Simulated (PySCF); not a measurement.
# RbH: changing the method, part 2 of 3

PySCF 2.14.0; each run moves one setting of the base script, with the edits that it forces.

**5. Geometry optimisation**

Edit 3 changes step after the SCF: mp2 → optimize.

The input, input.py:

```python
from pyscf import gto, scf
from pyscf.geomopt.geometric_solver import optimize

mol = gto.M(
    atom='Rb 0 0 0; H 0 0 2.737',
    basis='lanl2dz',
    ecp={'Rb': 'lanl2dz'},
    charge=0,
    spin=0,
    verbose=4,
)
mf = scf.RHF(mol)
mf.kernel()
mol_eq = optimize(mf, maxsteps=30)
print('optimised geometry (angstrom)')
print(mol_eq.tostring('raw'))
print('orbital energies (hartree):', mf.mo_energy[..., max(0, mol.nelec[1]-3):mol.nelec[0]+3].round(4))
```

On the command line:

```
$ python input.py
```

Log:

```text
[... 36 set-up lines left out, the same as in an earlier log ...]
init E= -23.9680056827636
  HOMO = -0.210071991900989  LUMO = -0.0160625571873905  gap/eV = 5.27927
cycle= 1 E= -24.0745651940376  delta_E= -0.107  |g|= 0.152  |ddm|= 1.15
  HOMO = -0.168184555478025  LUMO = -0.00702160879029501  gap/eV = 4.38547
cycle= 2 E= -24.091728377836  delta_E= -0.0172  |g|= 0.0131  |ddm|= 0.303
  HOMO = -0.210802383514598  LUMO = -0.00536678507891342  gap/eV = 5.59019
cycle= 3 E= -24.0919557476784  delta_E= -0.000227  |g|= 0.0037  |ddm|= 0.0497
  HOMO = -0.212369576323294  LUMO = -0.00529038432672113  gap/eV = 5.63491
cycle= 4 E= -24.091985409955  delta_E= -2.97e-05  |g|= 0.00078  |ddm|= 0.02
  HOMO = -0.212241423215516  LUMO = -0.00535333054963649  gap/eV = 5.62971
cycle= 5 E= -24.0919876861501  delta_E= -2.28e-06  |g|= 0.000109  |ddm|= 0.00526
  HOMO = -0.212121727946151  LUMO = -0.00537232577535818  gap/eV = 5.62594
cycle= 6 E= -24.0919877198413  delta_E= -3.37e-08  |g|= 6.77e-06  |ddm|= 0.000594
  HOMO = -0.212126811256991  LUMO = -0.00537262571773822  gap/eV = 5.62607
cycle= 7 E= -24.0919877199601  delta_E= -1.19e-10  |g|= 1.75e-06  |ddm|= 4.7e-05
  HOMO = -0.21212746193221  LUMO = -0.00537274027958645  gap/eV = 5.62608
Extra cycle  E= -24.0919877199665  delta_E= -6.39e-12  |g|= 5.84e-07  |ddm|= 1.17e-05
converged SCF energy = -24.0919877199665
Create scanner for <class 'pyscf.grad.rhf.Gradients'>
Create scanner for <class 'pyscf.scf.hf.RHF'>
input.py

Current date and time:

#|     Arguments passed to driver run_optimizer():      |#
logIni                    <dir>
maxiter                   30
----------------------------------------------------------
Custom engine selected.
Bonds will be generated from interatomic distances less than 1.20 times sum of covalent radii
6 internal coordinates being used (instead of 6 Cartesians)
Internal coordinate system (atoms numbered from 1):
Distance 1-2
Translation-X 1-2
Translation-Y 1-2
Translation-Z 1-2
Rotation-A 1-2
Rotation-B 1-2
Rotation-C 1-2
> ===== Optimization Info: ====
> Job type: Energy minimization
> Maximum number of optimization cycles: 30
> Initial / maximum trust radius (Angstrom): 0.100 / 0.300
> Convergence Criteria:
> Will converge when all 5 criteria are reached:
>  |Delta-E| < 1.00e-06
>  RMS-Grad  < 3.00e-04
>  Max-Grad  < 4.50e-04
>  RMS-Disp  < 1.20e-03
>  Max-Disp  < 1.80e-03
> === End Optimization Info ===

Geometry optimization cycle 1
Cartesian coordinates (Angstrom)
 Atom        New coordinates             dX        dY        dZ
  Rb   0.000000   0.000000   0.000000    0.000000  0.000000  0.000000
   H   0.000000   0.000000   2.737000    0.000000  0.000000  0.000000

WARN: Mole.unit (angstrom) is changed to Bohr

New geometry
   1 Rb     0.000000000000   0.000000000000   0.000000000000 AA    0.000000000000   0.000000000000   0.000000000000 Bohr
   2 H      0.000000000000   0.000000000000   2.737000000000 AA    0.000000000000   0.000000000000   5.172180402935 Bohr

******** <class 'pyscf.scf.hf.RHF_Scanner'> ********
method = RHF_Scanner
initial guess = minao
damping factor = 0
level_shift factor = 0
DIIS = <class 'pyscf.scf.diis.CDIIS'>
diis_start_cycle = 1
diis_space = 8
diis_damp = 0
SCF conv_tol = 1e-09
SCF conv_tol_grad = None
SCF max_cycles = 50
direct_scf = True
direct_scf_tol = 1e-13
Set gradient conv threshold to 3.16228e-05
init E= -24.0919877199665
  HOMO = -0.212127541386252  LUMO = -0.00537278702652966  gap/eV = 5.62608
cycle= 1 E= -24.0919877199672  delta_E= -7.57e-13  |g|= 2.02e-07  |ddm|= 3.98e-06
  HOMO = -0.212127569527669  LUMO = -0.00537280467926005  gap/eV = 5.62608
Extra cycle  E= -24.0919877199673  delta_E= -9.24e-14  |g|= 7.14e-08  |ddm|= 1.36e-06
converged SCF energy = -24.0919877199673

******** <class 'pyscf.grad.rhf.Gradients_Scanner'> for <class 'pyscf.scf.hf.RHF_Scanner'> ********
unit = Eh/Bohr
--------------- RHF_Scanner gradients ---------------
         x                y                z
0 Rb    -0.0000000000    -0.0000000000    -0.0099497104
1 H     0.0000000000     0.0000000000     0.0099497104
----------------------------------------------
cycle 1: E = -24.09198772  dE = -24.092  norm(grad) = 0.014071
Step    0 : Gradient = 9.950e-03/9.950e-03 (rms/max) Energy = -24.0919877200
Hessian Eigenvalues: 1.88751e-02 5.00000e-02 5.00000e-02 ... 5.00000e-02 5.00000e-02 5.00000e-02

Geometry optimization cycle 2
Cartesian coordinates (Angstrom)
 Atom        New coordinates             dX        dY        dZ
  Rb   0.000000   0.000000   0.100000    0.000000  0.000000  0.100000
   H  -0.000000  -0.000000   2.637000   -0.000000 -0.000000 -0.100000
New geometry
   1 Rb     0.000000000000   0.000000000000   0.100000000003 AA    0.000000000000   0.000000000000   0.188972612463 Bohr
   2 H     -0.000000000000  -0.000000000000   2.636999999997 AA   -0.000000000000  -0.000000000000   4.983207790472 Bohr

******** <class 'pyscf.scf.hf.RHF_Scanner'> ********
method = RHF_Scanner
initial guess = minao
damping factor = 0
level_shift factor = 0
DIIS = <class 'pyscf.scf.diis.CDIIS'>
diis_start_cycle = 1
diis_space = 8
diis_damp = 0
SCF conv_tol = 1e-09
SCF conv_tol_grad = None
SCF max_cycles = 50
direct_scf = True
direct_scf_tol = 1e-13
Set gradient conv threshold to 3.16228e-05
init E= -24.0995050804962
  HOMO = -0.216320573325448  LUMO = -0.00182992797520765  gap/eV = 5.83659
cycle= 1 E= -24.0942034124825  delta_E= 0.0053  |g|= 0.00448  |ddm|= 0.0675
  HOMO = -0.218229666336075  LUMO = -0.00249259710822125  gap/eV = 5.87050
cycle= 2 E= -24.0942293928909  delta_E= -2.6e-05  |g|= 0.00111  |ddm|= 0.0148
  HOMO = -0.217035261258876  LUMO = -0.00240082082220727  gap/eV = 5.84050
cycle= 3 E= -24.0942319474342  delta_E= -2.55e-06  |g|= 0.000347  |ddm|= 0.00455
  HOMO = -0.217084012163149  LUMO = -0.00235749069860769  gap/eV = 5.84301
cycle= 4 E= -24.0942323346447  delta_E= -3.87e-07  |g|= 7.29e-05  |ddm|= 0.00184
  HOMO = -0.217118397784077  LUMO = -0.00235002427669451  gap/eV = 5.84415
cycle= 5 E= -24.0942323528091  delta_E= -1.82e-08  |g|= 6.11e-06  |ddm|= 0.000426
  HOMO = -0.217123902716298  LUMO = -0.00234969390144846  gap/eV = 5.84430
cycle= 6 E= -24.0942323528917  delta_E= -8.26e-11  |g|= 5.94e-07  |ddm|= 4.24e-05
  HOMO = -0.217123841179676  LUMO = -0.00234973262835059  gap/eV = 5.84430
Extra cycle  E= -24.0942323528924  delta_E= -7.5e-13  |g|= 1.9e-07  |ddm|= 4.38e-06
converged SCF energy = -24.0942323528924

******** <class 'pyscf.grad.rhf.Gradients_Scanner'> for <class 'pyscf.scf.hf.RHF_Scanner'> ********
unit = Eh/Bohr
--------------- RHF_Scanner gradients ---------------
         x                y                z
0 Rb    -0.0000000000    -0.0000000000    -0.0011231148
1 H     0.0000000000     0.0000000000     0.0011231148
----------------------------------------------
cycle 2: E = -24.0942323529  dE = -0.00224463  norm(grad) = 0.00158832
Step    1 : Displace = 1.000e-01/1.000e-01 (rms/max) Trust = 1.000e-01 (=) Grad = 1.123e-03/1.123e-03 (rms/max) E (change) = -24.0942323529 (-2.245e-03) Quality = 0.930
Hessian Eigenvalues: 2.33542e-02 5.00000e-02 5.00000e-02 ... 5.00000e-02 5.00000e-02 5.00000e-02

Geometry optimization cycle 3
Cartesian coordinates (Angstrom)
 Atom        New coordinates             dX        dY        dZ
  Rb   0.000000   0.000000   0.112724    0.000000  0.000000  0.012724
   H  -0.000000  -0.000000   2.624276   -0.000000 -0.000000 -0.012724
New geometry
   1 Rb     0.000000000000   0.000000000000   0.112724212949 AA    0.000000000000   0.000000000000   0.213017890081 Bohr
   2 H     -0.000000000000  -0.000000000000   2.624275787051 AA   -0.000000000000  -0.000000000000   4.959162512854 Bohr

******** <class 'pyscf.scf.hf.RHF_Scanner'> ********
method = RHF_Scanner
initial guess = minao
damping factor = 0
level_shift factor = 0
DIIS = <class 'pyscf.scf.diis.CDIIS'>
diis_start_cycle = 1
diis_space = 8
diis_damp = 0
SCF conv_tol = 1e-09
SCF conv_tol_grad = None
SCF max_cycles = 50
direct_scf = True
direct_scf_tol = 1e-13
Set gradient conv threshold to 3.16228e-05
init E= -24.094570408402
  HOMO = -0.217852626685993  LUMO = -0.00203294536686438  gap/eV = 5.87275
cycle= 1 E= -24.0942500000908  delta_E= 0.00032  |g|= 0.000551  |ddm|= 0.0103
  HOMO = -0.217808619600332  LUMO = -0.00196999198911096  gap/eV = 5.87327
cycle= 2 E= -24.0942503810444  delta_E= -3.81e-07  |g|= 0.000149  |ddm|= 0.00191
  HOMO = -0.217690145762582  LUMO = -0.00195656462401517  gap/eV = 5.87041
cycle= 3 E= -24.0942504289256  delta_E= -4.79e-08  |g|= 4.15e-05  |ddm|= 0.00065
  HOMO = -0.217704143954537  LUMO = -0.00195155221414112  gap/eV = 5.87093
cycle= 4 E= -24.094250434753  delta_E= -5.83e-09  |g|= 9.39e-06  |ddm|= 0.000217
  HOMO = -0.217707191472863  LUMO = -0.00195056592755161  gap/eV = 5.87104
cycle= 5 E= -24.0942504350576  delta_E= -3.05e-10  |g|= 7.24e-07  |ddm|= 5.59e-05
  HOMO = -0.217707777739515  LUMO = -0.00195055275383793  gap/eV = 5.87105
Extra cycle  E= -24.0942504350585  delta_E= -8.74e-13  |g|= 2.57e-07  |ddm|= 3.11e-06
converged SCF energy = -24.0942504350585

******** <class 'pyscf.grad.rhf.Gradients_Scanner'> for <class 'pyscf.scf.hf.RHF_Scanner'> ********
unit = Eh/Bohr
--------------- RHF_Scanner gradients ---------------
         x                y                z
0 Rb     0.0000000000     0.0000000000     0.0003886867
1 H    -0.0000000000    -0.0000000000    -0.0003886867
----------------------------------------------
cycle 3: E = -24.0942504351  dE = -1.80822e-05  norm(grad) = 0.000549686
Step    2 : Displace = 1.272e-02/1.272e-02 (rms/max) Trust = 1.414e-01 (+) Grad = 3.887e-04/3.887e-04 (rms/max) E (change) = -24.0942504351 (-1.808e-05) Quality = 0.670
Hessian Eigenvalues: 3.14366e-02 5.00000e-02 5.00000e-02 ... 5.00000e-02 5.00000e-02 5.00000e-02

Geometry optimization cycle 4
Cartesian coordinates (Angstrom)
 Atom        New coordinates             dX        dY        dZ
  Rb   0.000000  -0.000000   0.109453   -0.000000 -0.000000 -0.003271
   H  -0.000000   0.000000   2.627547    0.000000  0.000000  0.003271
New geometry
   1 Rb     0.000000000000  -0.000000000000   0.109452796652 AA    0.000000000000  -0.000000000000   0.206835809240 Bohr
   2 H     -0.000000000000   0.000000000000   2.627547203348 AA   -0.000000000000   0.000000000000   4.965344593694 Bohr

******** <class 'pyscf.scf.hf.RHF_Scanner'> ********
method = RHF_Scanner
initial guess = minao
damping factor = 0
level_shift factor = 0
DIIS = <class 'pyscf.scf.diis.CDIIS'>
diis_start_cycle = 1
diis_space = 8
diis_damp = 0
SCF conv_tol = 1e-09
SCF conv_tol_grad = None
SCF max_cycles = 50
direct_scf = True
direct_scf_tol = 1e-13
Set gradient conv threshold to 3.16228e-05
init E= -24.094187774337
  HOMO = -0.21751364929892  LUMO = -0.0020278895218413  gap/eV = 5.86367
cycle= 1 E= -24.0942527394197  delta_E= -6.5e-05  |g|= 0.000141  |ddm|= 0.00269
  HOMO = -0.217534356378139  LUMO = -0.00204854143049604  gap/eV = 5.86367
cycle= 2 E= -24.0942527643263  delta_E= -2.49e-08  |g|= 3.85e-05  |ddm|= 0.000491
  HOMO = -0.217563773980329  LUMO = -0.00205198427582487  gap/eV = 5.86437
cycle= 3 E= -24.0942527675161  delta_E= -3.19e-09  |g|= 1.06e-05  |ddm|= 0.000168
  HOMO = -0.21756002325063  LUMO = -0.00205325359889086  gap/eV = 5.86424
cycle= 4 E= -24.0942527678959  delta_E= -3.8e-10  |g|= 2.41e-06  |ddm|= 5.52e-05
  HOMO = -0.217559460011121  LUMO = -0.00205338165102953  gap/eV = 5.86422
Extra cycle  E= -24.0942527679118  delta_E= -1.58e-11  |g|= 1.09e-06  |ddm|= 8.16e-06
converged SCF energy = -24.0942527679118

******** <class 'pyscf.grad.rhf.Gradients_Scanner'> for <class 'pyscf.scf.hf.RHF_Scanner'> ********
unit = Eh/Bohr
--------------- RHF_Scanner gradients ---------------
         x                y                z
0 Rb     0.0000000000    -0.0000000000    -0.0000102016
1 H    -0.0000000000     0.0000000000     0.0000102016
----------------------------------------------
cycle 4: E = -24.0942527679  dE = -2.33285e-06  norm(grad) = 1.44272e-05
Step    3 : Displace = 3.271e-03/3.271e-03 (rms/max) Trust = 1.414e-01 (=) Grad = 1.020e-05/1.020e-05 (rms/max) E (change) = -24.0942527679 (-2.333e-06) Quality = 0.971
Hessian Eigenvalues: 3.22616e-02 5.00000e-02 5.00000e-02 ... 5.00000e-02 5.00000e-02 5.00000e-02

Geometry optimization cycle 5
Cartesian coordinates (Angstrom)
 Atom        New coordinates             dX        dY        dZ
  Rb  -0.000000   0.000000   0.109536   -0.000000  0.000000  0.000084
   H   0.000000  -0.000000   2.627464    0.000000 -0.000000 -0.000084
New geometry
   1 Rb    -0.000000000000   0.000000000000   0.109536462996 AA   -0.000000000000   0.000000000000   0.206993915717 Bohr
   2 H      0.000000000000  -0.000000000000   2.627463537004 AA    0.000000000000  -0.000000000000   4.965186487218 Bohr

******** <class 'pyscf.scf.hf.RHF_Scanner'> ********
method = RHF_Scanner
initial guess = minao
damping factor = 0
level_shift factor = 0
DIIS = <class 'pyscf.scf.diis.CDIIS'>
diis_start_cycle = 1
diis_space = 8
diis_damp = 0
SCF conv_tol = 1e-09
SCF conv_tol_grad = None
SCF max_cycles = 50
direct_scf = True
direct_scf_tol = 1e-13
Set gradient conv threshold to 3.16228e-05
init E= -24.0942545385159
  HOMO = -0.217564171192998  LUMO = -0.00205143996066592  gap/eV = 5.86440
cycle= 1 E= -24.094252769507  delta_E= 1.77e-06  |g|= 3.37e-06  |ddm|= 6.8e-05
  HOMO = -0.217563628347209  LUMO = -0.00205098024258499  gap/eV = 5.86440
cycle= 2 E= -24.0942527695197  delta_E= -1.27e-11  |g|= 8.23e-07  |ddm|= 1.19e-05
  HOMO = -0.217562961906727  LUMO = -0.00205092342843916  gap/eV = 5.86438
Extra cycle  E= -24.0942527695208  delta_E= -1.06e-12  |g|= 2.86e-07  |ddm|= 2.99e-06
converged SCF energy = -24.0942527695208

******** <class 'pyscf.grad.rhf.Gradients_Scanner'> for <class 'pyscf.scf.hf.RHF_Scanner'> ********
unit = Eh/Bohr
--------------- RHF_Scanner gradients ---------------
         x                y                z
0 Rb    -0.0000000000     0.0000000000     0.0000000086
1 H     0.0000000000    -0.0000000000    -0.0000000086
----------------------------------------------
cycle 5: E = -24.0942527695  dE = -1.609e-09  norm(grad) = 1.21285e-08
Step    4 : Displace = 8.367e-05/8.367e-05 (rms/max) Trust = 2.000e-01 (+) Grad = 8.576e-09/8.576e-09 (rms/max) E (change) = -24.0942527695 (-1.609e-09) Quality = 0.998
Hessian Eigenvalues: 3.22616e-02 5.00000e-02 5.00000e-02 ... 5.00000e-02 5.00000e-02 5.00000e-02
Converged! =D

    #| If this code has benefited your research, please support us by citing: |#
    #| Wang, L.-P.; Song, C.C. (2016) "Geometry optimization made simple with |#
    #| translation and rotation coordinates", J. Chem, Phys. 144, 214108.     |#
    #|                                     |#
optimised geometry (angstrom)
Rb         -0.00000000        0.00000000        0.10953646
H           0.00000000       -0.00000000        2.62746354
orbital energies (hartree): [-0.8013 -0.7941 -0.2121 -0.0054  0.02    0.02  ]
```

Run time: 1.5 s. Hardware: 1 thread, shared host.


Relaxation path:

| step | energy from step 1 (hartree) |
| --- | --- |
| 1 | 0.000000 |
| 2 | -0.002245 |
| 3 | -0.002263 |
| 4 | -0.002265 |
| 5 | -0.002265 |

The bond:

```
  bond  before (Å)  after (Å)  change (Å)
Rb1–H2       2.737      2.518      -0.219
```

(Continued in part 3 of 3.)
